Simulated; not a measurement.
# LiAu6: a trial structure relaxed, part 2 of 3

Aim: relax a trial structure of LiAu6 and see where it ends.

DFT PBE, scalar-relativistic, plane waves, PAW. Earlier steps stand in the parts before.

## Step 3: A loose first relaxation

Input file input.yaml:

```yaml
crystal:
  lattice:
    - [5.01907755, 0.0, 0.0]
    - [0.0, 5.01907755, 0.0]
    - [0.0, 0.0, 5.01907755]
  atoms:
    - { symbol: Li, position: [0.0, 0.0, 0.0] }
    - { symbol: Au, position: [0.2043, 0.5, 0.5] }
    - { symbol: Au, position: [0.5, 0.2043, 0.5] }
    - { symbol: Au, position: [0.7957, 0.5, 0.5] }
    - { symbol: Au, position: [0.5, 0.7957, 0.5] }
    - { symbol: Au, position: [0.5, 0.5, 0.2043] }
    - { symbol: Au, position: [0.5, 0.5, 0.7957] }
basis:
  ecutwfc: 420
kpoints:
  mp_grid: { grid: [4, 4, 4] }
hamiltonian:
  xc: pbe
scf:
  occupations: { method: gaussian, width: 0.1 }
  lower_state_search: "off"
output:
  forces: true
  stress: true
  eigenvalues: true
relax:
  adjacent_minimum: "off"
  f_tol: 0.04
  max_steps: 70
  cell: { stress_tol: 0.4 }
```

Run with:

```
dft run input.yaml --threads 1 --pin off --max-ram 2048MiB --backend cpu --events-out ev --progress --plain --runs-dir out
```

The program printed:

```text
Warning: RAYON_NUM_THREADS=1 ignored (pool sized by the plan → 1); use --threads N
Engine: dft, aarch64-unknown-linux-gnu
Pseudopotentials: kind: paw
Pseudopotential: Li, paw, valence charge 3, recommended cutoff 420 eV (normal), Li.paw
Pseudopotential: Au, paw, valence charge 19, recommended cutoff 420 eV (normal), Au.paw
Functional definition: PBE
  parameter kappa = 0.804
  parameter beta = 0.06672455060314922
  exchange = pbe_x(kappa = kappa, mu = beta*pi^2/3)
  correlation = pbe_c(beta = beta)
Crystal: 7 atoms, lattice volume = 126.436 Å³
Basis set: ecut = 420 eV, 2517 PW (Γ), exchange–correlation on 72×72×72 points (8 copies of the dense FFT grid, shifted against one another)
Bands: 71, of which v1, the nominal top of the filled ones, is band 59 counted from 1 (58 counted from 0)
Symmetry: 48 space group operations
Space group: Pm-3m (ITA 221), of the structure as read, at distance tolerance 5.0e-5 Å
k-points: 10 of 64
Non-local potential: Li, projectors of the file, l = 0: 3, l = 1: 2, l = 2: 1
Non-local potential: Au, projectors of the file, l = 0: 3, l = 1: 2, l = 2: 2, l = 3: 1
PAW form: soft (Blöchl's): semilocal exchange-correlation on the pseudo side does not see the compensation charge
PAW one-centre angular grid: Li, 110 points (default); XC on 64 Gauss nodes
PAW one-centre angular grid: Au, 590 points (default); XC on 64 Gauss nodes
Initial density: superposition of atomic densities (neutral atoms: chi_scale 0, normalization atom), corrected by the library's trained network
Initial wavefunctions: pseudopotential atomic-orbital guess
Functional: x = pbe(κ = 0.804, μ = 0.2195149727645171), c = pbe(β = 0.06672455060314922)
SCF iter   1: F=—  HF=-79043.931913 eV  |F-HF|=—  |Δ(HF+E_count)|=         —  Δρ=2.04e-2  dr2=8.95e-1  ethr=1.77e-3  ⟨swp⟩=7.1  Hψ=2869  notcnv=0  defer=8
preconditioner: auto → LDOS  [insulator: Δε(μ)=0.153 eV  Ē_g=12.497 eV  σ=0.100 eV  W_gap=0.71  n_scr=32 (ndim 8)  ℏωp=27.0 eV  f_vac=0.209  D(μ)=1.83/eV (n_scr^D=6)  ε∞_Penn≈5.7  β→1.0]
SCF iter   2: F=—  HF=-79044.128513 eV  |F-HF|=—  |Δ(HF+E_count)|=   1.97e-1  Δρ=2.88e-2  dr2=1.98e0  ethr=7.65e-4  ⟨swp⟩=3.0  Hψ=1464  notcnv=0  defer=40
SCF iter   3: F=—  HF=-79043.740612 eV  |F-HF|=—  |Δ(HF+E_count)|=   3.88e-1  Δρ=4.38e-3  dr2=2.30e-2  ethr=7.65e-4  ⟨swp⟩=2.6  Hψ=1103  notcnv=0  defer=40
SCF iter   4: F=—  HF=-79043.737061 eV  |F-HF|=—  |Δ(HF+E_count)|=   3.55e-3  Δρ=1.03e-3  dr2=1.95e-3  ethr=1.96e-5  ⟨swp⟩=2.1  Hψ=1170  notcnv=0  defer=40
SCF iter   5: F=—  HF=-79043.737155 eV  |F-HF|=—  |Δ(HF+E_count)|=   9.34e-5  Δρ=5.05e-4  dr2=3.74e-4  ethr=1.67e-6  ⟨swp⟩=2.1  Hψ=1008  notcnv=0  defer=40
SCF iter   6: F=—  HF=-79043.737170 eV  |F-HF|=—  |Δ(HF+E_count)|=   1.47e-5  Δρ=1.88e-4  dr2=7.33e-5  ethr=3.20e-7  ⟨swp⟩=2.0  Hψ=1010  notcnv=0  defer=40
SCF iter   7: F=—  HF=-79043.737054 eV  |F-HF|=—  |Δ(HF+E_count)|=   1.16e-4  Δρ=3.88e-5  dr2=4.06e-6  ethr=6.26e-8  ⟨swp⟩=2.0  Hψ=1017  notcnv=0  defer=40
SCF iter   8: F=—  HF=-79043.737053 eV  |F-HF|=—  |Δ(HF+E_count)|=   2.82e-7  Δρ=1.26e-5  dr2=3.23e-7  ethr=3.47e-9  ⟨swp⟩=2.0  Hψ=917  notcnv=0  defer=40
SCF iter   9: F=-79043.737053 eV  HF=-79043.737053 eV  |F-HF|=3.20e-8  |Δ(HF+E_count)|=   3.32e-8  Δρ=4.35e-6  dr2=4.67e-8  ethr=8.55e-11  ⟨swp⟩=12.7  Hψ=3223  notcnv=0
SCF 1 converged in 9 iterations: F = -79043.737053 eV  dr2 = 4.67e-8
relax step   1: F+E_penalty+E_count = -79043.73705335 eV  Δ(F+E_penalty+E_count) = +0.000e0 eV  max|allowed force component| = 2.921e1 eV/Å  Δτ_max = 0.0000 Å  P = +241.843 GPa  Ω = 126.436 Å³  (9 SCF iters, dr2 threshold 1.00e-7 eV, accepted)
Crystal: 7 atoms, lattice volume = 145.833 Å³
Basis set: ecut = 420 eV, 2897 PW (Γ), exchange–correlation on 72×72×72 points (8 copies of the dense FFT grid, shifted against one another)
Initial density: handed on by an earlier stage of this run
Initial wavefunctions: those handed on with the density
iter 1 solved again at ethr=5.75e-4 eV; its pass at ethr=3.10e-3 eV (dr2=6.73e-1 eV) is discarded
SCF iter   1: F=—  HF=-79067.893214 eV  |F-HF|=—  |Δ(HF+E_count)|=         —  Δρ=3.37e-2  dr2=6.72e-1  ethr=5.75e-4  ⟨swp⟩=1.9  Hψ=3717  notcnv=0
preconditioner: auto → LDOS  [metal: Δε(μ)=0.081 eV  Ē_g=10.825 eV  σ=0.100 eV  W_gap=0.42  n_scr=32 (ndim 8)  ℏωp=25.2 eV  f_vac=0.257  D(μ)=3.60/eV (n_scr^D=26)  β→1.0]
SCF iter   2: F=—  HF=-79067.699183 eV  |F-HF|=—  |Δ(HF+E_count)|=   1.94e-1  Δρ=1.31e-2  dr2=1.74e-1  ethr=5.75e-4  ⟨swp⟩=2.3  Hψ=1420  notcnv=0
SCF iter   3: F=—  HF=-79067.642700 eV  |F-HF|=—  |Δ(HF+E_count)|=   5.65e-2  Δρ=3.79e-3  dr2=1.73e-2  ethr=1.49e-4  ⟨swp⟩=2.0  Hψ=1367  notcnv=0  defer=37
SCF iter   4: F=—  HF=-79067.638881 eV  |F-HF|=—  |Δ(HF+E_count)|=   3.82e-3  Δρ=5.59e-4  dr2=3.03e-4  ethr=1.48e-5  ⟨swp⟩=2.0  Hψ=993  notcnv=0  defer=37
SCF iter   5: F=—  HF=-79067.638816 eV  |F-HF|=—  |Δ(HF+E_count)|=   6.50e-5  Δρ=1.61e-4  dr2=7.38e-5  ethr=2.59e-7  ⟨swp⟩=2.0  Hψ=989  notcnv=0  defer=37
SCF iter   6: F=-79067.638798 eV  HF=-79067.638798 eV  |F-HF|=7.85e-7  |Δ(HF+E_count)|=   1.87e-5  Δρ=2.49e-5  dr2=5.90e-7  ethr=5.98e-10  ⟨swp⟩=9.3  Hψ=3807  notcnv=0
SCF 2 converged in 6 iterations: F = -79067.638798 eV  dr2 = 5.90e-7
relax step   2: F+E_penalty+E_count = -79067.63879830 eV  Δ(F+E_penalty+E_count) = -2.390e1 eV  max|allowed force component| = 1.595e1 eV/Å  Δτ_max = 0.1056 Å  P = +128.606 GPa  Ω = 145.833 Å³  energy of the carried Pulay correction = -1.901e-2 eV  (6 SCF iters, dr2 threshold 7.00e-7 eV, accepted)
Crystal: 7 atoms, lattice volume = 166.678 Å³
Basis set: ecut = 420 eV, 3239 PW (Γ), exchange–correlation on 72×72×72 points (8 copies of the dense FFT grid, shifted against one another)
iter 1 solved again at ethr=4.56e-4 eV; its pass at ethr=3.10e-3 eV (dr2=5.33e-1 eV) is discarded
SCF iter   1: F=—  HF=-79082.476196 eV  |F-HF|=—  |Δ(HF+E_count)|=         —  Δρ=1.85e-2  dr2=5.36e-1  ethr=4.56e-4  ⟨swp⟩=1.7  Hψ=3669  notcnv=0
preconditioner: auto → LDOS  [insulator: Δε(μ)=0.147 eV  Ē_g=9.908 eV  σ=0.100 eV  W_gap=0.68  n_scr=56 (ndim 8)  ℏωp=23.5 eV  f_vac=0.300  D(μ)=1.77/eV (n_scr^D=6)  ε∞_Penn≈6.6  β→1.0]
SCF iter   2: F=—  HF=-79082.363810 eV  |F-HF|=—  |Δ(HF+E_count)|=   1.12e-1  Δρ=8.96e-3  dr2=1.67e-1  ethr=4.56e-4  ⟨swp⟩=3.4  Hψ=1293  notcnv=0  defer=2
SCF iter   3: F=—  HF=-79082.328805 eV  |F-HF|=—  |Δ(HF+E_count)|=   3.50e-2  Δρ=2.84e-3  dr2=1.78e-2  ethr=1.43e-4  ⟨swp⟩=2.1  Hψ=1185  notcnv=0  defer=35
SCF iter   4: F=—  HF=-79082.324848 eV  |F-HF|=—  |Δ(HF+E_count)|=   3.96e-3  Δρ=3.22e-4  dr2=2.74e-4  ethr=1.52e-5  ⟨swp⟩=2.1  Hψ=996  notcnv=0  defer=35
SCF iter   5: F=—  HF=-79082.324520 eV  |F-HF|=—  |Δ(HF+E_count)|=   3.28e-4  Δρ=1.78e-4  dr2=1.23e-4  ethr=2.34e-7  ⟨swp⟩=2.0  Hψ=1196  notcnv=0  defer=35
SCF iter   6: F=—  HF=-79082.324499 eV  |F-HF|=—  |Δ(HF+E_count)|=   2.13e-5  Δρ=4.87e-5  dr2=6.14e-6  ethr=1.05e-7  ⟨swp⟩=2.0  Hψ=1000  notcnv=0  defer=35
SCF iter   7: F=-79082.324502 eV  HF=-79082.324501 eV  |F-HF|=3.52e-7  |Δ(HF+E_count)|=   2.47e-6  Δρ=1.21e-5  dr2=3.33e-7  ethr=5.98e-10  ⟨swp⟩=12.5  Hψ=3494  notcnv=0
SCF 3 converged in 7 iterations: F = -79082.324502 eV  dr2 = 3.33e-7
relax step   3: F+E_penalty+E_count = -79082.32450175 eV  Δ(F+E_penalty+E_count) = -1.469e1 eV  max|allowed force component| = 8.394e-1 eV/Å  Δτ_max = 0.0460 Å  P = +70.861 GPa  Ω = 166.678 Å³  energy of the carried Pulay correction = -3.666e-2 eV  (7 SCF iters, dr2 threshold 7.00e-7 eV, accepted)
[... from here on, the SCF cycles and remarks between the steps are left out ...]
relax step   4: F+E_penalty+E_count = -79089.87046190 eV  Δ(F+E_penalty+E_count) = -7.546e0 eV  max|allowed force component| = 4.433e-1 eV/Å  Δτ_max = 0.0107 Å  P = +36.078 GPa  Ω = 189.898 Å³  energy of the carried Pulay correction = -5.364e-2 eV  (7 SCF iters, dr2 threshold 7.00e-7 eV, accepted)
relax step   5: F+E_penalty+E_count = -79093.48033007 eV  Δ(F+E_penalty+E_count) = -3.610e0 eV  max|allowed force component| = 1.055e0 eV/Å  Δτ_max = 0.0107 Å  P = +10.966 GPa  Ω = 215.872 Å³  energy of the carried Pulay correction = -6.999e-2 eV  (6 SCF iters, dr2 threshold 7.00e-7 eV, accepted)
relax step   6: F+E_penalty+E_count = -79093.93742832 eV  Δ(F+E_penalty+E_count) = -4.571e-1 eV  max|allowed force component| = 8.562e-1 eV/Å  Δτ_max = 0.0013 Å  P = +0.842 GPa  Ω = 228.909 Å³  energy of the carried Pulay correction = -7.734e-2 eV  (6 SCF iters, dr2 threshold 7.00e-7 eV, accepted)
relax step   7: F+E_penalty+E_count = -79093.95254038 eV  Δ(F+E_penalty+E_count) = -1.511e-2 eV  max|allowed force component| = 6.401e-1 eV/Å  Δτ_max = 0.0024 Å  P = +0.073 GPa  Ω = 229.881 Å³  energy of the carried Pulay correction = -7.787e-2 eV  (4 SCF iters, dr2 threshold 7.00e-7 eV, accepted)
relax step   8: F+E_penalty+E_count = -79093.97043520 eV  Δ(F+E_penalty+E_count) = -1.789e-2 eV  max|allowed force component| = 1.372e-2 eV/Å  Δτ_max = 0.0078 Å  P = +0.056 GPa  Ω = 229.758 Å³  energy of the carried Pulay correction = -7.780e-2 eV  (4 SCF iters, dr2 threshold 7.00e-7 eV, accepted)
relax step   9: F+E_penalty+E_count = -79095.73928808 eV  Δ(F+E_penalty+E_count) = -1.769e0 eV  max|allowed force component| = 1.966e-1 eV/Å  Δτ_max = 0.0000 Å  P = +11.288 GPa  Ω = 229.758 Å³  stress off target by 1.13e1 GPa  SCF on the basis re-selected at this cell (its energy is not comparable with the rows above)  (8 SCF iters)
relax step  10: F+E_penalty+E_count = -79096.61733407 eV  Δ(F+E_penalty+E_count) = -8.780e-1 eV  max|allowed force component| = 6.959e-2 eV/Å  Δτ_max = 0.0042 Å  P = +5.756 GPa  Ω = 246.628 Å³  energy of the carried Pulay correction = -3.819e-3 eV  (6 SCF iters, dr2 threshold 7.00e-7 eV, accepted)
relax step  11: F+E_penalty+E_count = -79097.08273821 eV  Δ(F+E_penalty+E_count) = -4.654e-1 eV  max|allowed force component| = 1.159e-1 eV/Å  Δτ_max = 0.0096 Å  P = -0.109 GPa  Ω = 277.437 Å³  energy of the carried Pulay correction = -1.274e-2 eV  (7 SCF iters, dr2 threshold 7.00e-7 eV, accepted)
relax step  12: F+E_penalty+E_count = -79097.08486687 eV  Δ(F+E_penalty+E_count) = -2.129e-3 eV  max|allowed force component| = 1.538e-2 eV/Å  Δτ_max = 0.0027 Å  P = +0.044 GPa  Ω = 276.101 Å³  energy of the carried Pulay correction = -1.230e-2 eV  (4 SCF iters, dr2 threshold 7.00e-7 eV, accepted)
iter 1 solved again at ethr=5.47e-6 eV; its pass at ethr=3.10e-3 eV (dr2=6.41e-3 eV) is discarded
SCF iter   1: F=—  HF=-79097.032106 eV  |F-HF|=—  |Δ(HF+E_count)|=         —  Δρ=1.64e-3  dr2=6.54e-3  ethr=5.47e-6  ⟨swp⟩=2.4  Hψ=3817  notcnv=0
preconditioner: auto → LDOS  [insulator: Δε(μ)=0.268 eV  Ē_g=6.630 eV  σ=0.100 eV  W_gap=0.64  n_scr=80 (ndim 8)  ℏωp=18.3 eV  f_vac=0.425  D(μ)=2.63/eV (n_scr^D=6)  ε∞_Penn≈8.6  β→1.0]
SCF iter   2: F=—  HF=-79097.092136 eV  |F-HF|=—  |Δ(HF+E_count)|=   6.00e-2  Δρ=7.45e-4  dr2=5.46e-3  ethr=5.47e-6  ⟨swp⟩=2.8  Hψ=1251  notcnv=0
SCF iter   3: F=—  HF=-79097.084599 eV  |F-HF|=—  |Δ(HF+E_count)|=   7.54e-3  Δρ=3.13e-4  dr2=1.15e-3  ethr=4.67e-6  ⟨swp⟩=2.0  Hψ=1081  notcnv=0
SCF iter   4: F=—  HF=-79097.079915 eV  |F-HF|=—  |Δ(HF+E_count)|=   4.68e-3  Δρ=2.89e-4  dr2=8.14e-4  ethr=9.80e-7  ⟨swp⟩=1.3  Hψ=713  notcnv=0
SCF iter   5: F=—  HF=-79097.071830 eV  |F-HF|=—  |Δ(HF+E_count)|=   8.08e-3  Δρ=3.17e-4  dr2=1.13e-4  ethr=6.95e-7  ⟨swp⟩=2.0  Hψ=935  notcnv=0
SCF iter   6: F=—  HF=-79097.071834 eV  |F-HF|=—  |Δ(HF+E_count)|=   3.35e-6  Δρ=3.24e-4  dr2=2.36e-5  ethr=9.62e-8  ⟨swp⟩=2.1  Hψ=1032  notcnv=0
SCF iter   7: F=—  HF=-79097.090474 eV  |F-HF|=—  |Δ(HF+E_count)|=   1.86e-2  Δρ=1.50e-4  dr2=3.28e-4  ethr=2.02e-8  ⟨swp⟩=3.0  Hψ=1525  notcnv=0  defer=1
SCF iter   8: F=—  HF=-79097.091999 eV  |F-HF|=—  |Δ(HF+E_count)|=   1.53e-3  Δρ=1.12e-4  dr2=2.21e-4  ethr=2.02e-8  ⟨swp⟩=2.0  Hψ=1022  notcnv=0  defer=1
SCF iter   9: F=—  HF=-79097.092069 eV  |F-HF|=—  |Δ(HF+E_count)|=   6.93e-5  Δρ=3.92e-5  dr2=2.69e-5  ethr=2.02e-8  ⟨swp⟩=2.3  Hψ=1057  notcnv=0  defer=1
SCF iter  10: F=—  HF=-79097.092049 eV  |F-HF|=—  |Δ(HF+E_count)|=   1.98e-5  Δρ=2.75e-6  dr2=6.15e-8  ethr=2.02e-8  ⟨swp⟩=2.0  Hψ=977  notcnv=0  defer=1
SCF iter  11: F=—  HF=-79097.091922 eV  |F-HF|=—  |Δ(HF+E_count)|=   1.27e-4  Δρ=1.79e-6  dr2=5.32e-8  ethr=5.26e-11  ⟨swp⟩=2.5  Hψ=1058  notcnv=0  defer=1
SCF iter  12: F=-79097.091922 eV  HF=-79097.091922 eV  |F-HF|=3.46e-9  |Δ(HF+E_count)|=   4.05e-8  Δρ=5.08e-7  dr2=3.97e-9  ethr=3.83e-12  ⟨swp⟩=4.4  Hψ=2874  notcnv=0
SCF 13 converged in 12 iterations: F = -79097.091922 eV  dr2 = 3.97e-9
relax step  13: F+E_penalty+E_count = -79097.09192208 eV  Δ(F+E_penalty+E_count) = -7.055e-3 eV  max|allowed force component| = 1.557e-2 eV/Å  Δτ_max = 0.0000 Å  P = +0.035 GPa  Ω = 276.101 Å³  stress off target by 3.53e-2 GPa  SCF on the basis re-selected at this cell (its energy is not comparable with the rows above)  (12 SCF iters)
basis re-selected at this cell: Δ(F+E_penalty+E_count) = -7.055e-3 eV, ΔP = -0.008 GPa vs the last step (what re-selecting the basis moved, of the pressure what is left beyond the Pulay correction that the steps carried, after the strain that the cell walked since its last selection, with what the two solves' SCF thresholds leave and, on support functions, any second-order correction that the steps lacked; it is no measure of the basis error at this ecutwfc). This SCF's stress stands 3.53e-2 GPa from its target on what of the cell is left free (relax.cell.stress_tol is 4.00e-1 GPa) and its largest allowed force component is 1.56e-2 eV/Å (relax.f_tol is 4.00e-2 eV/Å): within both
SCF converged after 12 iterations
Free energy (F): -79097.091922 eV
Harris-Foulkes:  -79097.091922 eV  (|F-HF|=3.46e-9)
Internal energy: -79097.078089 eV  (E = F + TS)
E sigma→0 (E₀):  -79097.085006 eV
Entropy (-TS):   -0.013833 eV (-1.976 meV/atom)
Fermi energy:    5.365006 eV
--- Per-component energies (eV) ---
  E_band       = -2952.701501
  E_kinetic    = 3650.134775
  E_local      = -26889.649474  (includes V_loc(G=0)·N_el)
  E_nonlocal   = 410.257831
  E_hartree    = 11860.454043
  E_xc         = -1373.252657
  E_vxc        = -1656.750014  (∫ρ·V_xc dr)
  E_paw        = -58263.143226  (= ΣΔE_a)
  E_vpaw       = -2187.600219  (= ΣTr[D̂ρ^β])
  E_aug_tail   = 0.008727  (compensation charges beyond the density's cutoff)
  E_ewald      = -8491.888108
  E_smearing   = -0.013833  (= −TS)
  E_closure    = 0.000000  (closes the sum)
  Σ components = -79097.091922   (vs F -79097.091922, Δ=0.00e0)
--- Forces (eV/Å), atoms counted from 1 ---
  atom   1  Li    -0.00000000    -0.00000000    -0.00000000
  atom   2  Au    -0.01556666    -0.00000000    -0.00000000
  atom   3  Au    -0.00000000    -0.01556666     0.00000000
  atom   4  Au     0.01556666     0.00000000     0.00000000
  atom   5  Au     0.00000000     0.01556666    -0.00000000
  atom   6  Au     0.00000000    -0.00000000    -0.01556666
  atom   7  Au    -0.00000000     0.00000000     0.01556666
  max |Σ_I F_I| component: 1.05e-17 eV/Å
--- Stress (GPa, compression-positive) ---
        0.035269       0.000000      -0.000000
        0.000000       0.035269       0.000000
       -0.000000       0.000000       0.035269
  P = ⅓ Tr σ = 0.0353 GPa (0.353 kbar)
--- Band table (eV; the first three rows and the last of 10) ---
  k-point 0: bands = ["-99.1526", "-99.1422", "-99.1422", "-99.1341", "-99.1341", "-99.1341", "-50.9420", "-50.8008", "-50.8008", "-50.6612", "-50.6612", "-50.6612", "-50.5611", "-50.5611", "-50.5611", "-50.5267", "-50.5267", "-50.5267", "-50.5156", "-50.5156", "-50.5156", "-50.4674", "-50.4674", "-50.4674", "-44.9794", "-2.0514", "0.3976", "0.3976", "0.3976", "0.8436", "1.2300", "1.2300", "1.2300", "1.2433", "1.2433", "1.4506", "1.4506", "1.5851", "1.5851", "1.5851", "1.5908", "2.6999", "2.6999", "2.6999", "2.8991", "2.8991", "2.8991", "2.9426", "2.9426", "2.9426", "3.2682", "3.2682", "3.6361", "4.4206", "4.4206", "4.4206", "5.0474", "5.0474", "5.4809", "5.4809", "5.4809", "6.1208", "8.1724", "9.4947", "9.4947", "9.4947", "10.3463", "10.3463", "10.3463", "11.3349", "11.3349"]
  k-point 1: bands = ["-99.1517", "-99.1438", "-99.1422", "-99.1341", "-99.1341", "-99.1333", "-50.9302", "-50.8269", "-50.8008", "-50.6604", "-50.6604", "-50.6397", "-50.5673", "-50.5673", "-50.5611", "-50.5267", "-50.5233", "-50.5233", "-50.5229", "-50.5099", "-50.5099", "-50.4711", "-50.4711", "-50.4674", "-44.9794", "-1.8866", "0.0777", "0.4724", "0.4724", "0.9318", "0.9951", "0.9951", "1.2504", "1.2516", "1.3560", "1.4641", "1.4855", "1.5416", "1.5905", "1.8124", "1.8124", "2.5618", "2.5618", "2.7806", "2.7940", "2.9005", "2.9431", "2.9431", "3.0956", "3.0956", "3.2026", "3.2681", "3.6923", "3.9563", "4.0463", "4.0463", "4.4206", "5.0723", "5.7087", "5.9353", "5.9353", "7.5576", "7.7289", "8.7999", "8.7999", "9.7915", "10.1732", "10.1732", "10.4023", "10.4359", "12.0890"]
  k-point 2: bands = ["-99.1506", "-99.1457", "-99.1422", "-99.1341", "-99.1341", "-99.1326", "-50.9113", "-50.8569", "-50.8008", "-50.6596", "-50.6596", "-50.6191", "-50.5721", "-50.5721", "-50.5611", "-50.5323", "-50.5267", "-50.5222", "-50.5222", "-50.5016", "-50.5016", "-50.4764", "-50.4764", "-50.4674", "-44.9794", "-1.6677", "-0.2595", "0.6426", "0.6426", "0.7352", "0.7352", "1.0368", "1.2579", "1.2780", "1.3922", "1.4877", "1.5146", "1.5151", "1.6114", "1.9973", "1.9973", "2.4407", "2.4407", "2.6647", "2.8582", "2.9414", "2.9507", "2.9507", "3.0812", "3.2680", "3.3702", "3.3702", "3.3999", "3.6313", "3.6313", "3.7380", "4.4206", "5.0981", "5.8816", "6.4115", "6.4115", "7.2453", "8.1039", "8.1039", "9.3697", "9.3977", "10.0511", "10.3187", "10.3187", "10.4631", "11.8036"]
  k-point 9: bands = ["-99.1457", "-99.1457", "-99.1457", "-99.1410", "-99.1306", "-99.1306", "-50.8563", "-50.8563", "-50.8563", "-50.7317", "-50.5875", "-50.5875", "-50.5810", "-50.5810", "-50.5810", "-50.5128", "-50.5128", "-50.5128", "-50.5066", "-50.5066", "-50.5066", "-50.4876", "-50.4876", "-50.4876", "-44.9794", "-0.2598", "0.0139", "0.0139", "0.0139", "0.4230", "0.4230", "0.4230", "1.2987", "1.5675", "1.6579", "1.6579", "1.6579", "1.7779", "1.7779", "1.9380", "1.9380", "1.9380", "2.5682", "2.5682", "2.5682", "2.6971", "2.6971", "2.6971", "2.9713", "2.9713", "3.9270", "3.9416", "3.9416", "3.9416", "3.9566", "3.9566", "3.9566", "4.0647", "4.0647", "6.5885", "6.5885", "6.5885", "7.2276", "10.7292", "10.7292", "10.7292", "11.0169", "11.0169", "11.0169", "11.6174", "11.6174"]
--- Relaxed structure (11 steps of the walk, 11 accepted, 2 SCFs on fresh bases) ---
  F+E_penalty+E_count = -79097.09192208 eV   max|allowed force component| = 1.557e-2 eV/Å   (the final SCF, on the basis selected at the relaxed cell)
  cell:  # Å, volume = 276.1011 Å³
    - [6.511624930665878, -4.824855746095106e-33, 3.5709951052179974e-34]
    - [-1.0983819214083454e-32, 6.511624930665878, 1.2839532962581571e-33]
    - [-1.5648180798146308e-34, 2.5679065925163148e-34, 6.511624930665878]
  atoms:
    - { symbol: Li, position: [-9.257838104579957e-20, -8.332054294122746e-19, -3.4562595590434873e-19] }
    - { symbol: Au, position: [0.19713635547109942, 0.5, 0.5] }
    - { symbol: Au, position: [0.5, 0.19713635547109942, 0.5] }
    - { symbol: Au, position: [0.8028636445289009, 0.5, 0.5] }
    - { symbol: Au, position: [0.5, 0.8028636445289009, 0.5] }
    - { symbol: Au, position: [0.5, 0.5, 0.19713635547109937] }
    - { symbol: Au, position: [0.5, 0.5, 0.8028636445289009] }
```

It took 2 min on 1 thread of Arm Neoverse V1, shared host; peak memory 0.55 GiB.

Relaxation path:

```csv
step,E - E(step 1) (eV/cell),largest force component (eV/Å),pressure (GPa),volume (Å³)
1,0.0000,29.2053,241.84,126.44
2,-23.9017,15.9512,128.61,145.83
3,-38.5874,0.8394,70.86,166.68
4,-46.1334,0.4433,36.08,189.90
5,-49.7433,1.0546,10.97,215.87
6,-50.2004,0.8562,0.84,228.91
7,-50.2155,0.6401,0.07,229.88
8,-50.2334,0.0137,0.06,229.76
9,-52.0022,0.1966,11.29,229.76
10,-52.8803,0.0696,5.76,246.63
11,-53.3457,0.1159,-0.11,277.44
12,-53.3478,0.0154,0.04,276.10
13,-53.3549,0.0156,0.04,276.10
```

Step 1 is the start. Steps 9, 13 each repeat the geometry before them on a plane-wave basis chosen anew, so the energy can jump there without any move.

|  | before | after | change |
| --- | --- | --- | --- |
| a (Å) | 5.019 | 6.512 | +29.7 % |
| b (Å) | 5.019 | 6.512 | +29.7 % |
| c (Å) | 5.019 | 6.512 | +29.7 % |
| volume (Å³/atom) | 18.06 | 39.44 | +118.4 % |
| shortest distance (Å) | 2.051 | 2.567 | +25.2 % |
| space group (0.01 Å) | Pm-3m | Pm-3m | same |

The run keeps the 48 symmetry operations of the start, so it could not have lowered the symmetry.

(Continued in part 3 of 3.)
